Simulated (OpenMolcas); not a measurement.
# C7H16 (heptane), step by step

We compute a single-point energy (HF/ANO-XS-MB), then a single-point energy (CASSCF(10,10)/ANO-XS-VDZ), then the energy (CASPT2(10,10)/ANO-XS-VDZ) of C7H16 (heptane). 

The calculation is run with OpenMolcas 26.06.

## 1. Starting point

C7H16: 23 atoms, total charge 0, spin state singlet. As SMILES, `CCCCCCC`. The coordinates come from a PBE0-D4/def2-TZVP relaxation. This is one conformer, not always the lowest.

Some bond lengths: C1–C2 1.520 Å, C2–C3 1.523 Å, C3–C4 1.520 Å, C4–C5 1.519 Å, C5–C6 1.520 Å, C6–C7 1.519 Å, C1–H8 1.092 Å, C1–H9 1.093 Å, C1–H10 1.094 Å, C2–H11 1.097 Å, C2–H12 1.095 Å, C3–H13 1.096 Å, C3–H14 1.098 Å, C4–H15 1.096 Å, C4–H16 1.098 Å, C5–H17 1.098 Å. Some angles: C1–C2–C3 114.1°, C2–C3–C4 114.5°, C3–C4–C5 113.1°, C4–C5–C6 113.5°, C5–C6–C7 113.1°, C1–C2–H11 109.5°, C1–C2–H12 109.0°, C3–C2–H11 109.1°, C3–C2–H12 108.8°, C2–C1–H8 111.9°.

## 2. The energy at HF/ANO-XS-MB (DKH2) (run 1)

File step1.inp:

```
>>> EXPORT MOLCAS_PRINT=2
&GATEWAY
COORD
23
angstrom
C        0.717200       3.219500       0.219000
C        0.817700       2.235200       1.373200
C       -0.059500       0.999900       1.214600
C        0.320500       0.103300       0.046900
C       -0.527700      -1.154000      -0.040400
C       -0.154300      -2.058700      -1.202900
C       -1.008200      -3.312200      -1.279300
H        1.066200       2.783300      -0.719700
H        1.318000       4.112400       0.407100
H       -0.317500       3.541900       0.068500
H        1.860900       1.921000       1.497000
H        0.543800       2.745400       2.302700
H       -0.016100       0.411100       2.138300
H       -1.106000       1.312000       1.104300
H        0.234400       0.656500      -0.895000
H        1.377800      -0.177800       0.137200
H       -1.585300      -0.873100      -0.125900
H       -0.442100      -1.716500       0.898100
H        0.902500      -2.337500      -1.116600
H       -0.241500      -1.495800      -2.139600
H       -2.066000      -3.061100      -1.399000
H       -0.914300      -3.908500      -0.367200
H       -0.720300      -3.946100      -2.121200
BASIS = ANO-XS-MB
GROUP = NoSym
&SEWARD
RELATIVISTIC = R02E00
&SCF
PRORBITALS = 1 1
```

On the command line:

```console
$ export MOLCAS_MEM=1860
$ pymolcas step1.inp > step1.log
```

Output:

```text
--- Start Module: gateway ---
[...]
--- Stop Module: gateway /rc=_RC_ALL_IS_WELL_ ---
--- Start Module: seward ---
[...]
      Basis functions           51
--- Stop Module: seward /rc=_RC_ALL_IS_WELL_ ---
[...]
--- Start Module: scf ---
[...]
       Convergence after   8 Iterations
[...]
::    Total SCF energy                               -273.7418539103
[...]
      Total spin, S                                     0.0000000000
[...]
      Total electronic charge=   58.000000
      Total            charge=   -0.000000
[...]
      Dipole Moment (debye):
      Origin of the operator (angstrom)=    0.0116    0.0036    0.0364
                   X=  2.5338E-02               Y=  1.3465E-02               Z=  8.6793E-02           Total=  9.1413E-02
      Quadrupole Moment (debye*angstrom):
[...]
--- Stop Module: scf /rc=_RC_ALL_IS_WELL_ ---
[...]
```

Run time: 2.8 s. Hardware: 1 thread of Arm Neoverse V2, shared host; peak memory 0.39 GiB.

## 3. The energy at CASSCF(10,10)/ANO-XS-VDZ (DKH2, RICD fitting) (run 2)

File step2.inp:

```
* C7H16 CASSCF

&GATEWAY
 Coord
 23
 angstrom
 C        0.717200       3.219500       0.219000
 C        0.817700       2.235200       1.373200
 C       -0.059500       0.999900       1.214600
 C        0.320500       0.103300       0.046900
 C       -0.527700      -1.154000      -0.040400
 C       -0.154300      -2.058700      -1.202900
 C       -1.008200      -3.312200      -1.279300
 H        1.066200       2.783300      -0.719700
 H        1.318000       4.112400       0.407100
 H       -0.317500       3.541900       0.068500
 H        1.860900       1.921000       1.497000
 H        0.543800       2.745400       2.302700
 H       -0.016100       0.411100       2.138300
 H       -1.106000       1.312000       1.104300
 H        0.234400       0.656500      -0.895000
 H        1.377800      -0.177800       0.137200
 H       -1.585300      -0.873100      -0.125900
 H       -0.442100      -1.716500       0.898100
 H        0.902500      -2.337500      -1.116600
 H       -0.241500      -1.495800      -2.139600
 H       -2.066000      -3.061100      -1.399000
 H       -0.914300      -3.908500      -0.367200
 H       -0.720300      -3.946100      -2.121200
 Basis=ANO-XS-MB
 Group=NoSym

&SEWARD
 Relativistic=R02E00

&RASSCF
 FileOrb=$CurrDir/step1.ScfOrb
 Spin=1
 Nactel=10 0 0
 Inactive=24
 Ras2=10
 OrbListing=Nothing
>>> COPY $Project.RunFile RUNFIL1
>>> COPY $Project.RasOrb INPORB

&GATEWAY
 Coord
 23
 angstrom
 C        0.717200       3.219500       0.219000
 C        0.817700       2.235200       1.373200
 C       -0.059500       0.999900       1.214600
 C        0.320500       0.103300       0.046900
 C       -0.527700      -1.154000      -0.040400
 C       -0.154300      -2.058700      -1.202900
 C       -1.008200      -3.312200      -1.279300
 H        1.066200       2.783300      -0.719700
 H        1.318000       4.112400       0.407100
 H       -0.317500       3.541900       0.068500
 H        1.860900       1.921000       1.497000
 H        0.543800       2.745400       2.302700
 H       -0.016100       0.411100       2.138300
 H       -1.106000       1.312000       1.104300
 H        0.234400       0.656500      -0.895000
 H        1.377800      -0.177800       0.137200
 H       -1.585300      -0.873100      -0.125900
 H       -0.442100      -1.716500       0.898100
 H        0.902500      -2.337500      -1.116600
 H       -0.241500      -1.495800      -2.139600
 H       -2.066000      -3.061100      -1.399000
 H       -0.914300      -3.908500      -0.367200
 H       -0.720300      -3.946100      -2.121200
 Basis=ANO-XS-VDZ
 Group=NoSym
 RICD

&SEWARD
 Relativistic=R02E00
>>> COPY $Project.RunFile RUNFIL2

&EXPBAS

&RASSCF
 FileOrb=$Project.ExpOrb
 Spin=1
 Nactel=10 0 0
 Inactive=24
 Ras2=10
 OrbListing=Nothing
```

On the command line:

```console
$ export MOLCAS_MEM=1860
$ pymolcas step2.inp > step2.log
```

Output:

```text
--- Start Module: gateway ---
[...]
--- Stop Module: gateway /rc=_RC_ALL_IS_WELL_ ---
[...]
      Basis functions           51
[...]
      Number of active orbitals                 10
[...]
      Spin quantum number                      0.0
[...]
      Active orbitals                           10
[...]
      Number of CSFs                         19404
[...]
      Number of root(s) required                 1
[...]
      Convergence after 29 iterations
[...]
      printout of CI-coefficients larger than  0.05 for root  1
      energy=    -273.819325
      conf/sym  1111111111     Coeff  Weight
             1  2222200000   0.97648 0.95351
      Natural orbitals and occupation numbers for root  1
      sym 1:   1.984175   1.979651   1.978079   1.977483   1.985837   0.020489   0.019263   0.018290   0.019479   0.017255
      ************************************************************************************************************************
      *                                                    Final results                                                     *
[...]
::    RASSCF root number  1 Total energy:   -273.81932535
[...]
      Basis functions           95
[...]
--- Start Module: expbas ---
[...]
--- Stop Module: expbas /rc=_RC_ALL_IS_WELL_ ---
--- Start Module: rasscf ---
[...]
      Convergence after 13 iterations
[...]
      Natural orbitals and occupation numbers for root  1
      sym 1:   1.982404   1.978861   1.977633   1.976404   1.983972   0.021644   0.020285   0.019335   0.020825   0.018636
      ************************************************************************************************************************
      *                                                    Final results                                                     *
[...]
::    RASSCF root number  1 Total energy:   -274.47717960
[...]
      Total electronic charge=   58.000000
      Total            charge=   -0.000000
[...]
      Dipole Moment (debye):
      Origin of the operator (angstrom)=    0.0116    0.0036    0.0364
                   X=  2.5950E-02               Y=  1.2321E-02               Z= -8.5485E-04           Total=  2.8739E-02
      Quadrupole Moment (debye*angstrom):
[...]
--- Stop Module: rasscf /rc=_RC_ALL_IS_WELL_ ---
[...]
```

Wall time 15 s (1 thread of Arm Neoverse V2, shared host); peak memory 0.39 GiB.

## 4. The energy at CASPT2(10,10)/ANO-XS-VDZ (DKH2, RICD fitting, ipea shift 0.25 Eh, pt2 variant SS) (run 3)

File step3.input:

```
&GATEWAY
 Coord
 23
 angstrom
 C        0.717200       3.219500       0.219000
 C        0.817700       2.235200       1.373200
 C       -0.059500       0.999900       1.214600
 C        0.320500       0.103300       0.046900
 C       -0.527700      -1.154000      -0.040400
 C       -0.154300      -2.058700      -1.202900
 C       -1.008200      -3.312200      -1.279300
 H        1.066200       2.783300      -0.719700
 H        1.318000       4.112400       0.407100
 H       -0.317500       3.541900       0.068500
 H        1.860900       1.921000       1.497000
 H        0.543800       2.745400       2.302700
 H       -0.016100       0.411100       2.138300
 H       -1.106000       1.312000       1.104300
 H        0.234400       0.656500      -0.895000
 H        1.377800      -0.177800       0.137200
 H       -1.585300      -0.873100      -0.125900
 H       -0.442100      -1.716500       0.898100
 H        0.902500      -2.337500      -1.116600
 H       -0.241500      -1.495800      -2.139600
 H       -2.066000      -3.061100      -1.399000
 H       -0.914300      -3.908500      -0.367200
 H       -0.720300      -3.946100      -2.121200
 Basis = ANO-XS-VDZ
 Group = NoSym
 RICD

&SEWARD
 Relativistic = R02E00

&RASSCF
 FileOrb = $CurrDir/step2.RasOrb
 Spin = 1
 Nactel = 10 0 0
 Inactive = 24
 Ras2 = 10
 OrbListing = Nothing

&CASPT2
 Imaginary = 0.2
```

On the command line:

```console
$ export MOLCAS_MEM=1860
$ pymolcas step3.input > step3.log
```

Output:

```text
--- Start Module: gateway ---
[...]
--- Stop Module: gateway /rc=_RC_ALL_IS_WELL_ ---
[...]
      Basis functions           95
[...]
--- Start Module: rasscf ---
[...]
      Number of active orbitals                 10
[...]
      Spin quantum number                      0.0
[...]
      Active orbitals                           10
[...]
      Number of CSFs                         19404
[...]
      Number of root(s) required                 1
[...]
      Convergence after  5 iterations
[...]
      printout of CI-coefficients larger than  0.05 for root  1
      energy=    -274.477180
      conf/sym  1111111111     Coeff  Weight
             1  2222200000  -0.97503 0.95068
      Natural orbitals and occupation numbers for root  1
      sym 1:   1.982404   1.978863   1.977634   1.976405   1.983972   0.021643   0.020284   0.019334   0.020825   0.018636
      ************************************************************************************************************************
      *                                                    Final results                                                     *
[...]
::    RASSCF root number  1 Total energy:   -274.47717960
[...]
      Total electronic charge=   58.000000
      Total            charge=   -0.000000
[...]
      Dipole Moment (debye):
      Origin of the operator (angstrom)=    0.0116    0.0036    0.0364
                   X=  2.6039E-02               Y=  1.2339E-02               Z= -8.4998E-04           Total=  2.8827E-02
      Quadrupole Moment (debye*angstrom):
[...]
--- Stop Module: rasscf /rc=_RC_ALL_IS_WELL_ ---
[...]
--- Start Module: caspt2 ---
[...]
      E2 (Variational):          -0.5530647788
      Total energy:            -275.0302443798
[...]
      Reference weight:           0.82480
[...]
::    CASPT2 Root  1     Total energy:   -275.03024438
[...]
--- Stop Module: caspt2 /rc=_RC_ALL_IS_WELL_ ---
[...]
```

Wall time 15 s (1 thread of Arm Neoverse V2, shared host); peak memory 0.083 GiB.

## 5. Results

| quantity | value |
| --- | --- |
| run 1, HF/ANO-XS-MB: total energy | -273.74185 Eh |
| run 1, HF/ANO-XS-MB: dipole moment | 0.09 D |
| run 1, HF/ANO-XS-MB: HOMO energy | -14.14 eV |
| run 1, HF/ANO-XS-MB: LUMO energy | 9.89 eV |
| run 1, HF/ANO-XS-MB: HOMO–LUMO gap | 24.03 eV |
| run 2, CASSCF(10,10)/ANO-XS-VDZ: total energy | -274.47718 Eh |
| run 2, CASSCF(10,10)/ANO-XS-VDZ: dipole moment (CASSCF density) | 0.03 D |
| run 3, CASPT2(10,10)/ANO-XS-VDZ: total energy | -275.03024 Eh |
| run 3, CASPT2(10,10)/ANO-XS-VDZ: dipole moment (CASSCF density) | 0.03 D |

In words: Mulliken charges (run 2, CASSCF(10,10)/ANO-XS-VDZ) run from -0.47 on C1 to +0.16 on H9; they depend strongly on the basis. Mulliken charges (run 3, CASPT2(10,10)/ANO-XS-VDZ) of the CASSCF density run from -0.47 on C1 to +0.16 on H9; they depend strongly on the basis.
